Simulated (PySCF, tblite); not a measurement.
**C₃H₁₁BrSi₄: geometry, infrared bands and NMR shifts**

Wanted: the infrared bands and NMR shifts of C₃H₁₁BrSi₄ (`C=CC[Si@@H]1[SiH2][SiH2][Si@@H]1Br`), by calculation.

Computed with tblite 0.8.0 and PySCF 2.14.0, with density-fitted response routines of our own, on a single molecule in the gas phase. Atoms count from 0, in the outputs and in this text.

## (1) The starting structure

19 atoms, charge 0, multiplicity 1; geometry from: force field or distance geometry start.

Bonds of the start (Å): C0–C1 1.35, C1–C2 1.51, C2–Si3 1.86, Si3–Si4 2.30, Si4–Si5 2.30, Si5–Si6 2.29, Si6–Br7 2.20, Si6–Si3 2.27, C0–H8 1.09, C0–H9 1.07, C1–H10 1.08, C2–H11 1.10, C2–H12 1.10, Si3–H13 1.48, Si4–H14 1.49, Si4–H15 1.49, Si5–H16 1.48, Si5–H17 1.48, Si6–H18 1.48.

## (2) Geometry optimisation with GFN2-xTB

The job: settings as JSON, then the geometry in Å.

```
{"job": {"kind": "relax", "xc": "GFN2-xTB", "basis": "xTB"}, "charge": 0, "multiplicity": 1}
C      3.251400     0.060800    -0.885800
C      2.446300     0.881800    -0.183900
C      1.409300     0.391700     0.792000
Si    -0.336300     0.795900     0.288700
Si    -1.872000    -0.237300     1.650300
Si    -3.094300    -0.636700    -0.253900
Si    -1.119100    -0.502700    -1.402900
Br    -0.102200    -2.452800    -1.536800
H      3.169300    -1.020900    -0.817000
H      3.992800     0.466000    -1.549800
H      2.585800     1.952500    -0.272400
H      1.504800    -0.687800     0.950100
H      1.606000     0.859200     1.770800
H     -0.603300     2.243400     0.116100
H     -2.525600     0.683900     2.624900
H     -1.332800    -1.473800     2.274600
H     -3.756800    -1.963200    -0.282100
H     -4.020200     0.477000    -0.573600
H     -1.212900     0.172400    -2.716900
```

Run with:

```console
$ OMP_NUM_THREADS=1 python probes_run.py task.json out
```

The driver reads the jobs from task.json and runs them one after another.

Output:

```text
step      E/eV     max force
  0    -624.60022    1.701
  1    -624.72948    1.249
  2    -624.80390    0.888
  3    -624.84564    0.808
  4    -624.96133    0.564
  5    -625.00100    0.616
  6    -625.04923    0.573
  7    -625.08356    0.422
  8    -625.11127    0.339
  9    -625.12337    0.229
 10    -625.13174    0.218
 11    -625.13611    0.146
 12    -625.13949    0.140
 13    -625.14303    0.123
 14    -625.14640    0.173
 15    -625.14958    0.162
 16    -625.15237    0.114
 17    -625.15484    0.108
 18    -625.15692    0.113
 19    -625.15864    0.097
 20    -625.16007    0.098
 21    -625.16126    0.083
 22    -625.16237    0.076
 23    -625.16357    0.093
 24    -625.16494    0.103
 25    -625.16655    0.093
 26    -625.16838    0.118
 27    -625.17026    0.137
 28    -625.17192    0.111
 29    -625.17322    0.089
 30    -625.17423    0.086
 31    -625.17520    0.088
 32    -625.17632    0.103
 33    -625.17748    0.085
 34    -625.17863    0.084
 35    -625.17989    0.105
 36    -625.18152    0.108
 37    -625.18369    0.106
 38    -625.18597    0.105
 39    -625.18784    0.100
 40    -625.18950    0.101
 41    -625.19124    0.133
 42    -625.19305    0.123
 43    -625.19475    0.086
 44    -625.19619    0.091
 45    -625.19756    0.093
 46    -625.19905    0.114
 47    -625.20049    0.102
 48    -625.20165    0.088
 49    -625.20257    0.076
 50    -625.20344    0.080
 51    -625.20438    0.091
 52    -625.20528    0.070
 53    -625.20591    0.064
 54    -625.20639    0.064
 55    -625.20674    0.050
 56    -625.20711    0.041
 57    -625.20750    0.045
 58    -625.20805    0.057
 59    -625.20863    0.061
 60    -625.20917    0.061
 61    -625.20962    0.045
 62    -625.21007    0.046
 63    -625.21058    0.067
 64    -625.21114    0.073
 65    -625.21171    0.070
 66    -625.21228    0.076
 67    -625.21283    0.064
 68    -625.21336    0.051
 69    -625.21379    0.051
 70    -625.21412    0.050
 71    -625.21441    0.047
 72    -625.21471    0.045
 73    -625.21502    0.044
 74    -625.21531    0.048
 75    -625.21554    0.052
 76    -625.21576    0.052
 77    -625.21597    0.046
 78    -625.21615    0.032
 79    -625.21629    0.032
 80    -625.21642    0.033
 81    -625.21657    0.031
 82    -625.21674    0.036
 83    -625.21690    0.031
 84    -625.21701    0.027
 85    -625.21709    0.028
 86    -625.21719    0.029
 87    -625.21734    0.031
 88    -625.21751    0.032
 89    -625.21767    0.042
 90    -625.21784    0.046
 91    -625.21809    0.043
 92    -625.21842    0.047
 93    -625.21872    0.039
 94    -625.21890    0.023
 95    -625.21898    0.020
 96    -625.21908    0.026
 97    -625.21924    0.041
 98    -625.21945    0.043
 99    -625.21960    0.024
100    -625.21967    0.017
101    -625.21971    0.016
102    -625.21976    0.019
103    -625.21986    0.028
104    -625.22000    0.033
105    -625.22015    0.029
106    -625.22024    0.020
107    -625.22029    0.017
108    -625.22032    0.019
109    -625.22037    0.020
110    -625.22043    0.019
111    -625.22051    0.029
112    -625.22060    0.035
113    -625.22072    0.037
114    -625.22086    0.035
115    -625.22098    0.026
116    -625.22108    0.024
117    -625.22117    0.022
118    -625.22127    0.028
119    -625.22143    0.040
120    -625.22160    0.039
121    -625.22172    0.028
122    -625.22180    0.017
123    -625.22184    0.019
124    -625.22190    0.019
125    -625.22195    0.016
126    -625.22200    0.022
127    -625.22204    0.019
128    -625.22208    0.019
129    -625.22213    0.021
130    -625.22217    0.016
131    -625.22219    0.015
132    -625.22221    0.014
133    -625.22224    0.011
134    -625.22226    0.012
135    -625.22229    0.011
136    -625.22230    0.010
137    -625.22231    0.010
```

Step by step: (not every step is listed)

```tsv
step	energy from step 0 (eV)	largest force (eV/Å)
0	0.0000	1.7014
1	-0.1293	1.2489
2	-0.2037	0.8882
3	-0.2454	0.8079
4	-0.3611	0.5636
5	-0.4008	0.6159
6	-0.4490	0.5732
7	-0.4833	0.4218
8	-0.5110	0.3393
20	-0.5598	0.0983
32	-0.5761	0.1025
44	-0.5960	0.0907
56	-0.6069	0.0414
68	-0.6131	0.0506
80	-0.6162	0.0332
92	-0.6182	0.0470
104	-0.6198	0.0329
116	-0.6209	0.0239
128	-0.6219	0.0191
132	-0.6220	0.0142
133	-0.6220	0.0108
134	-0.6220	0.0118
135	-0.6221	0.0112
136	-0.6221	0.0104
137	-0.6221	0.0097
```

Close pairs (by a distance rule), those that changed most:

```tsv
bond	before (Å)	after (Å)	change (Å)
Si3–Si6	2.272	2.377	+0.105
Si5–Si6	2.289	2.365	+0.076
Si6–Br7	2.203	2.277	+0.074
Si3–Si4	2.298	2.367	+0.070
Si4–Si5	2.298	2.357	+0.059
C2–Si3	1.861	1.919	+0.058
C0–C1	1.347	1.321	-0.026
Si4–H14	1.492	1.468	-0.024
```

The final coordinates are the input of the step that follows.

## (3) Infrared spectrum with GFN2-xTB

The job: settings as JSON, then the geometry in Å.

```
{"job": {"kind": "ir", "xc": "GFN2-xTB", "basis": "xTB"}, "charge": 0, "multiplicity": 1}
C      3.106475     0.065589    -1.012831
C      2.546192     0.771980    -0.047026
C      1.522059     0.247537     0.896028
Si    -0.231023     0.848237     0.398501
Si    -2.031061     0.050891     1.713405
Si    -3.031318    -0.923471    -0.185256
Si    -1.170178    -0.257443    -1.484210
Br     0.043280    -2.092571    -2.071591
H      2.867535    -0.973735    -1.167762
H      3.830326     0.494454    -1.684438
H      2.800403     1.817121     0.081846
H      1.539469    -0.843136     0.895760
H      1.746389     0.582510     1.910453
H     -0.125141     2.306960     0.205868
H     -2.831006     1.094084     2.366168
H     -1.683970    -0.866183     2.804660
H     -3.341103    -2.355723    -0.162190
H     -4.275135    -0.293752    -0.645988
H     -1.291993     0.335902    -2.818861
```

Output:

```text
mode    cm-1     km/mol
  1      26.1      0.96
  2      42.0      0.21
  3      59.4      3.17
  4      70.3      1.78
  5      90.7      4.01
  6     112.1      1.44
  7     150.5      2.66
  8     202.1      3.28
  9     251.9      0.29
 10     281.0     30.71
 11     296.4      1.29
 12     340.0      2.55
 13     362.5      1.23
 14     377.4      4.27
 15     385.9     13.06
 16     402.7      0.94
 17     413.6      1.30
 18     432.7      4.30
 19     440.0      6.08
 20     477.7      0.21
 21     526.9     82.90
 22     573.6    497.23
 23     585.9     37.09
 24     601.0    458.37
 25     626.4     16.54
 26     677.0    187.22
 27     745.7     19.91
 28     790.0     50.72
 29     809.1    250.43
 30     832.2    258.37
 31     890.0     16.62
 32     952.4     13.51
 33    1023.6      9.74
 34    1050.9     46.98
 35    1177.5     41.42
 36    1208.7      4.42
 37    1301.2      4.31
 38    1413.2      2.95
 39    1465.2      3.82
 40    1706.2     25.69
 41    2121.8    261.03
 42    2179.5     23.94
 43    2190.7    416.40
 44    2196.1    207.32
 45    2202.5    474.72
 46    2218.1    355.29
 47    2957.9     25.79
 48    2980.8     34.72
 49    3041.2     42.68
 50    3103.0     12.74
 51    3129.2     57.82
```

The strongest bands and the atoms that carry them (share of the mass-weighted mode):

```tsv
cm⁻¹	km/mol	atoms
574	497.2	H13 26 %, H18 14 %, H17 13 %, H14 12 %
601	458.4	H17 24 %, H16 19 %, H14 19 %, H15 18 %
809	250.4	H16 29 %, H17 29 %, H15 19 %, H14 19 %
832	258.4	H14 28 %, H15 28 %, H16 19 %, H17 18 %
2122	261.0	H13 96 %
2191	416.4	H14 60 %, H17 19 %, H18 18 %
2202	474.7	H15 73 %, H17 17 %
2218	355.3	H16 88 %
```

## (4) Nuclear shieldings: PBE0/pcSseg-1

Same as in step 3 but for these lines:

```diff
@@ -1,2 +1,2 @@
-{"job": {"kind": "ir", "xc": "GFN2-xTB", "basis": "xTB"}, "charge": 0, "multiplicity": 1}
+{"job": {"kind": "nmr", "xc": "PBE0", "basis": "pcSseg-1"}, "charge": 0, "multiplicity": 1}
 C      3.106475     0.065589    -1.012831
```

Level: GIAO PBE0/pcSseg-1 NMR shielding, non-relativistic, gas phase.

Output:

```text
coarse grid: 75712 points
cycle   1  E = -3851.7747140724  dE = -7.033e-01  |g| = 7.643e-01  |ddm| = 4.182e+00
cycle   2  E = -3851.7646866912  dE =  1.003e-02  |g| = 5.143e-01  |ddm| = 9.423e-01
cycle   3  E = -3851.8159888852  dE = -5.130e-02  |g| = 1.743e-01  |ddm| = 7.565e-01
cycle   4  E = -3851.8250382887  dE = -9.049e-03  |g| = 3.547e-02  |ddm| = 2.370e-01
cycle   5  E = -3851.8252085661  dE = -1.703e-04  |g| = 7.696e-03  |ddm| = 4.269e-02
cycle   6  E = -3851.8252231924  dE = -1.463e-05  |g| = 2.032e-03  |ddm| = 1.295e-02
cycle   7  E = -3851.8252241976  dE = -1.005e-06  |g| = 9.663e-04  |ddm| = 3.298e-03
final grid: 153496 points
cycle   8  E = -3851.8252787101  dE =  3.459e-07  |g| = 1.616e-03  |ddm| = 3.412e-03
cycle   9  E = -3851.8252773152  dE =  1.395e-06  |g| = 2.806e-03  |ddm| = 3.916e-03
cycle  10  E = -3851.8252793941  dE = -2.079e-06  |g| = 1.360e-04  |ddm| = 2.471e-03
cycle  11  E = -3851.8252793987  dE = -4.609e-09  |g| = 8.068e-06  |ddm| = 1.775e-04
cycle  12  E = -3851.8252793987  dE = -1.091e-11  |g| = 4.139e-06  |ddm| = 1.875e-05
converged SCF energy = -3851.8252793987

GIAO shielding tensors (ppm)
atom      isotropic    diamagn.    paramagn.     s11        s22        s33       span
  0 C       61.727     253.544    -191.816    -51.738     78.052    158.868    210.606
  1 C       45.213     257.879    -212.666    -74.705     51.917    158.427    233.131
  2 C      164.494     252.816     -88.322    143.759    156.804    192.919     49.159
  3 Si     382.877     881.436    -498.560    303.227    405.054    440.349    137.121
  4 Si     450.729     881.284    -430.555    413.902    437.131    501.155     87.253
  5 Si     431.954     881.062    -449.108    373.209    428.461    494.191    120.982
  6 Si     334.180     878.973    -544.793    249.516    365.026    387.999    138.483
  7 Br    2816.750    3126.644    -309.894   2696.424   2848.482   2905.343    208.919
  8 H       25.955      32.162      -6.206     21.258     26.801     29.807      8.549
  9 H       26.331      27.959      -1.628     23.543     25.763     29.687      6.144
 10 H       25.666      30.469      -4.803     23.080     25.551     28.368      5.288
 11 H       29.139      33.647      -4.508     27.262     28.547     31.607      4.346
 12 H       29.763      31.086      -1.323     24.852     28.188     36.249     11.397
 13 H       26.931      31.000      -4.069     23.990     25.492     31.310      7.320
 14 H       27.731      29.384      -1.653     24.098     25.120     33.976      9.878
 15 H       27.650      29.647      -1.997     24.402     25.289     33.260      8.859
 16 H       27.490      29.137      -1.648     23.431     25.797     33.240      9.809
 17 H       27.431      29.282      -1.851     24.006     25.006     33.282      9.276
 18 H       25.282      28.999      -3.717     20.769     23.971     31.106     10.337
```

Wall time 4 min (1 thread of Intel Xeon at 2.50GHz, shared host); peak memory 1.1 GiB.

The references, computed at this level on geometries of the same kind, shield at (ppm): ¹H TMS 31.72, ¹³C TMS 186.9, ²⁹Si TMS 349.2, ⁷⁹Br HBr 2622. Their shielding less the atom's gives the shift. The references are single molecules in the gas phase.

```tsv
atoms	environment	σ (ppm)	δ (ppm)	δ scaled to CDCl3
C1	alkene CH	45.2	141.7	136.4
C0	terminal =CH2 carbon	61.7	125.2	120.3
C2	allylic sp3 CH2 bonded to Si	164.5	22.4	20.0
H18	hydrogen on a silicon bonded to Br, 2 Si, in a 4-membered ring	25.28	6.44	–
H10	hydrogen on an alkene CH	25.67	6.05	5.81
H8	hydrogen on a terminal =CH2 carbon	25.96	5.76	5.54
H9	hydrogen on a terminal =CH2 carbon	26.33	5.39	5.18
H13	hydrogen on a silicon bonded to C, 2 Si, in a 4-membered ring	26.93	4.79	–
H17	hydrogen on a silicon bonded to 2 Si, in a 4-membered ring	27.43	4.29	–
H16	hydrogen on a silicon bonded to 2 Si, in a 4-membered ring	27.49	4.23	–
H15	hydrogen on a silicon bonded to 2 Si, in a 4-membered ring	27.65	4.07	–
H14	hydrogen on a silicon bonded to 2 Si, in a 4-membered ring	27.73	3.99	–
H11	hydrogen on an allylic sp3 CH2 bonded to Si	29.14	2.58	2.54
H12	hydrogen on an allylic sp3 CH2 bonded to Si	29.76	1.95	1.95
Si6	silicon bonded to Br, 2 Si, H, in a 4-membered ring	334.2	15.0	–
Si3	silicon bonded to C, 2 Si, H, in a 4-membered ring	382.9	-33.7	–
Si5	silicon bonded to 2 Si, 2 H, in a 4-membered ring	432.0	-82.8	–
Si4	silicon bonded to 2 Si, 2 H, in a 4-membered ring	450.7	-101.6	–
Br7	bromine bonded to Si	2817	-195	–
```

The scaled column applies a straight-line fit of computed shieldings to shifts measured in CDCl3, with any fitted terms for Cl, Br or S neighbours (root-mean-square error 0.16 ppm for H, 1.9 ppm for C).

Charges from the same density, by scheme (e):

```tsv
atoms	Mulliken	IAO	Hirshfeld	ESP fit
C0	-0.14	-0.32	-0.11	-0.55
C1	-0.26	-0.13	-0.04	0.02
C2	-0.44	-0.50	-0.15	-0.40
Si3	0.17	0.34	0.19	0.31
Si4	0.06	0.14	0.14	0.00
Si5	0.08	0.16	0.14	0.20
Si6	0.28	0.29	0.17	0.03
Br7	-0.38	-0.28	-0.13	-0.17
```

Mayer bond orders: C0–C1 1.97, C1–C2 1.04, C2–Si3 0.88, Si3–Si4 0.86, Si4–Si5 0.87, Si5–Si6 0.85, Si6–Br7 0.84, Si6–Si3 0.82.

Ring of atoms Si3, Si4, Si5, Si6: NICS(0) 2.5, NICS(1) -0.6, NICS(1)zz 6.1 ppm (means of both faces).

Orbitals, density, ELF and potential are computed afterwards from the orbital file.

Frontier orbitals at PBE0/pcSseg-1, with the share of their density that lies nearest to each atom:

```tsv
orbital	energy (eV)	lies on
HOMO	-7.13	C0 28 %; C1 20 %; Si3 8 %
LUMO	-2.02	Si6 22 %; Si3, Si5 about 10 % each; Br7 10 %
```

ELF in a plane through or near 5 of the atoms.

Ten even steps from '0' (0.00) to '9' (0.99):
```
0000000000000000000000000000
0000000000000000000000000000
0000000000000000000000000000
0000000000000000000000000000
0000000004882000011110000000
0000000018998001344432000000
0000000006997115511132000000
0000013335536547737233100000
0000146768627747711586200000
0000147965545433248986210000
0000256563111232026212210000
0001785264000133364361320000
0001786786001353488214310000
0000221351046787556544200000
0000000000178457411111000000
0000000000378767400000000000
0000000000268887400000000000
0000000000035665300000000000
0000000000001221000000000000
0000000000000000000000000000
```
The map spans 13.4 Å across and 10.6 Å up, centred on the molecule. Atoms in the plane (x, y in Å): C0 (-3.2, -0.7), C2 (-1.4, 1.0), Si4 (2.2, 1.4), Si5 (3.1, -0.8), H12 (-1.5, 2.1).

On the surface of density 0.002 e/bohr³ the electrostatic potential runs from -0.65 V near Br7 to 1.45 V near Si6.

## (5) Summary of results

```
                                 quantity                                                                 value
strongest single infrared mode (GFN2-xTB)                                                  574 cm⁻¹, 497 km/mol
             zero-point energy (GFN2-xTB)                                                         75.0 kcal/mol
   ¹³C shifts against TMS (PBE0/pcSseg-1)                                                141.7, 125.2, 22.4 ppm
    ¹H shifts against TMS (PBE0/pcSseg-1)  6.44, 6.05, 5.76, 5.39, 4.79, 4.29, 4.23, 4.07, 3.99, 2.58, 1.95 ppm
  ²⁹Si shifts against TMS (PBE0/pcSseg-1)                                        15.0, -33.7, -82.8, -101.6 ppm
  ⁷⁹Br shifts against HBr (PBE0/pcSseg-1)                                                              -195 ppm
    surface potential, least and greatest                                                    -0.65 V and 1.45 V
```

**Reading.** Relaxing lowered the energy by 0.622 eV in 137 steps; the close pair that moved most is Si3–Si6, from 2.272 to 2.377 Å. No mode is imaginary among the 51: a minimum at this level. The strongest single mode, at 574 cm⁻¹, has its largest shares on H13, H18, H17 and H14 (the list is cut at 4 atoms). GFN2-xTB is a fitted tight-binding method: band positions and strengths are rough. Its intensities can rank the bands wrongly. The most deshielded carbon is C1 (alkene CH), at 141.7 ppm: the olefinic region. At PBE0/pcSseg-1: The widest tensor belongs to C1: span 233 ppm, with a paramagnetic part of -213 ppm. At PBE0/pcSseg-1, counted by nearest atom on the grid, the HOMO lies on C0 28 %; C1 20 %, the LUMO on Si6 22 %; Si3, Si5 about 10 % each. Spin-orbit coupling is left out, which matters for shieldings and couplings at and beside the heavy atoms.
